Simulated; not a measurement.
**GaHClOF (SMILES [OH][Ga]([F])[Cl]): HF/def2-SVPD**

What is the energy change on altering one bond length of GaHClOF at HF/def2-SVPD? 

The results are computed with an electronic-structure code.

93 further runs of the same task are left out: 93 set aside as unsound or not needed. Runs told in other sessions of the task aren't counted.

## Step 1: The structure to begin with

GaHClOF has 5 atoms, charge 0, and is taken as a singlet. SMILES: `[OH][Ga]([F])[Cl]`. The coordinates come from a PBE0-D4/def2-TZVP relaxation. This is one conformer, not always the lowest.

Bond lengths: O1–Ga2 1.761 Å, Ga2–F3 1.733 Å, Ga2–Cl4 2.115 Å, O1–H5 0.961 Å. Angles: O1–Ga2–F3 117.4°, O1–Ga2–Cl4 124.1°, F3–Ga2–Cl4 118.5°, Ga2–O1–H5 113.2°.

## Step 2: The energy at HF/def2-SVPD

Input file job.yaml:

```yaml
crystal:
  periodic: [false, false, false]
  atoms:
    - {symbol: O, position_ang: [-0.411400, -1.212900, 0.567400]}
    - {symbol: Ga, position_ang: [0.024700, 0.194000, -0.397200]}
    - {symbol: F, position_ang: [-0.341800, 0.143700, -2.089800]}
    - {symbol: Cl, position_ang: [0.960300, 1.923100, 0.382300]}
    - {symbol: H, position_ang: [-0.182000, -1.121400, 1.495800]}
basis:
  gaussian: {orbitals: def2-SVPD}
hamiltonian: {xc: hf}
accuracy: high
output: {orbitals: {seedname: orbitals}}
```

Started as:

```
$ dft run job.yaml --threads 1 --pin off --max-ram 3480MiB --events-out events.jsonl --progress --plain --runs-dir runs
```

What it wrote:

```text
Warning: RAYON_NUM_THREADS=1 ignored (pool sized by the plan → 1); use --threads N
Functional definition: HF
  name "HF"
  exchange = exact_x
  correlation = 0
2245 factors; integrals over basis functions are off by at most 4.4e-9 eV
mean field evaluation 1: about -69582.6415 eV, gradient 4.5e1 eV
mean field evaluation 2: about -69582.6937 eV, gradient 4.6e1 eV
mean field evaluation 4: about -69586.4291 eV, gradient 2.5e0 eV
mean field evaluation 8: about -69586.4562 eV, gradient 2.1e-4 eV
mean field -69586.45624792 eV, -2557.2550997171 hartree, gradient 1.3e-8 eV, S^2 0.000000; 0 other end points of the search recorded, 0 dependent functions left out
reference -69586.45624792 eV, -2557.2550997171 hartree; 33, 33 occupied and 86, 86 virtual orbitals, 2245 factors
Total energy: -69586.45624792 eV, -2557.2550997171 hartree
```

Run time: 6 s. Hardware: 1 thread of Arm Neoverse V2, shared host; peak memory 0.4 GiB.

## Step 3: The distorted shape at the same level

Input file molecule.yaml:

```yaml
crystal:
  periodic: [false, false, false]
  atoms:
    - symbol: O
      position_ang: [-0.445812, -1.226626, 0.428133]
    - symbol: Ga
      position_ang: [-0.009712, 0.180274, -0.536467]
    - symbol: F
      position_ang: [-0.376212, 0.129974, -2.229067]
    - symbol: Cl
      position_ang: [0.925888, 1.909374, 0.243033]
    - symbol: H
      position_ang: [-0.182000, -1.121400, 1.495800]
basis:
  gaussian: {orbitals: def2-SVPD}
hamiltonian: {xc: hf}
accuracy: high
output: {orbitals: {seedname: orbitals}}
```

Started as:

```
$ dft run molecule.yaml --threads 1 --pin off --max-ram 3480MiB --events-out events.jsonl --progress --plain --runs-dir runs
```

What it wrote:

```text
Warning: RAYON_NUM_THREADS=1 ignored (pool sized by the plan → 1); use --threads N
[... 4 set-up lines as earlier in the session ...]
2254 factors; integrals over basis functions are off by at most 3.9e-9 eV
mean field evaluation 1: about -69582.0438 eV, gradient 4.5e1 eV
mean field evaluation 2: about -69582.0936 eV, gradient 4.5e1 eV
mean field evaluation 4: about -69585.8798 eV, gradient 2.7e0 eV
mean field evaluation 8: about -69585.9111 eV, gradient 1.0e-1 eV
mean field evaluation 16: about -69585.9112 eV, gradient 1.4e-8 eV
mean field -69585.91117673 eV, -2557.2350687203 hartree, gradient 1.4e-8 eV, S^2 0.000000; 0 other end points of the search recorded, 0 dependent functions left out
reference -69585.91117673 eV, -2557.2350687203 hartree; 33, 33 occupied and 86, 86 virtual orbitals, 2254 factors
Total energy: -69585.91117673 eV, -2557.2350687203 hartree
```

Run time: 6 s. Hardware: 1 thread of Arm Neoverse V2, shared host; peak memory 0.4 GiB.

## Step 4: Summary of results

Level: HF/def2-SVPD.

| quantity | value |
| --- | --- |
| first shape: total energy | -2557.25510 Eh |
| first shape: HOMO energy | -13.30 eV |
| first shape: LUMO energy | 0.73 eV |
| first shape: HOMO–LUMO gap | 14.03 eV |
| distorted shape: total energy | -2557.23507 Eh |
| distorted shape: HOMO energy | -13.26 eV |
| distorted shape: LUMO energy | 0.70 eV |
| distorted shape: HOMO–LUMO gap | 13.96 eV |
| energy change with the O1–H5 bond stretched from 0.961 to 1.105 Å | 0.545 eV |

**Reading.** With the O1–H5 bond stretched from 0.961 to 1.105 Å the energy rises by 0.55 eV (12.6 kcal/mol). The first shape isn't relaxed at this level, so the change isn't measured from a minimum.
